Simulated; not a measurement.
# Ta2C under changes of volume

One of the cells (13.774 Å³/atom); the others are scaled copies at fixed shape and fractional positions:

```
Ta C
1.0
     3.10590    0.00000    0.00000
    -1.55295    2.68979    0.00000
     0.00000    0.00000    4.94640
Ta C
2 1
Direct
  0.66667 0.33333 0.74799
  0.33333 0.66667 0.25201
  0.00000 0.00000 0.00000
```

- Program: an electronic-structure code
- Functional: PBEsol
- Potentials or basis: built-in PAW
- Cutoff: 420 eV (not typed: the program's choice for these potentials)
- k mesh: 10 × 10 × 6
- Occupations: fermi-dirac, width 0.05 eV
- Spin: no spin polarisation

| volume (Å³/atom) | energy over the lowest point (meV/atom) | pressure (GPa) | largest force (eV/Å) |
| --- | --- | --- | --- |
| 12.948 | 32.16 | 16.4 | 0.597 |
| 13.223 | 10.19 | 9.2 | 0.382 |
| 13.499 | 0.00 | 2.7 | 0.184 |
| 13.774 | ? | ? | ? |
| 14.050 | 10.38 | -8.4 | 0.167 |
| 14.325 | 28.97 | -13.1 | 0.322 |
| 14.601 | 55.34 | -17.4 | 0.466 |

Q: What does the run at 13.774 Å³/atom give?

A: Energy over the lowest point 0.41 meV/atom; pressure -3.1 GPa; largest force 0.002 eV/Å.

Worked out: A Birch-Murnaghan fit of order 3 (a polynomial in V^(-2/3)) to the other rows has its minimum at 13.62 Å³/atom with B0 = V·E''(V) = 291 GPa and B' = 4.2 at fixed shape and positions, which overstates the stiffness. It gives 0.40 meV/atom at 13.774 Å³/atom, against the run's 0.41, and -dE/dV = -3.1 GPa, against -3.1.

Energies are extrapolated to zero smearing.

Caveats: the PAW data sets come from PBE, with cores solved anew for the run's functional, which leaves a small shift of forces and pressure.

Timing: 7 timed runs behind this (PBEsol single point; inputs of 3 atoms) took 4.2 to 10 s of wall time each (median 7.6 s), on one thread of Intel Xeon at 2.3 GHz. Launch command: `dft run input.yaml --threads 1 --pin off --max-ram 3584MiB --backend cpu --events-out ev --progress --plain --runs-dir out`. The hosts were shared, and the program was a development build.
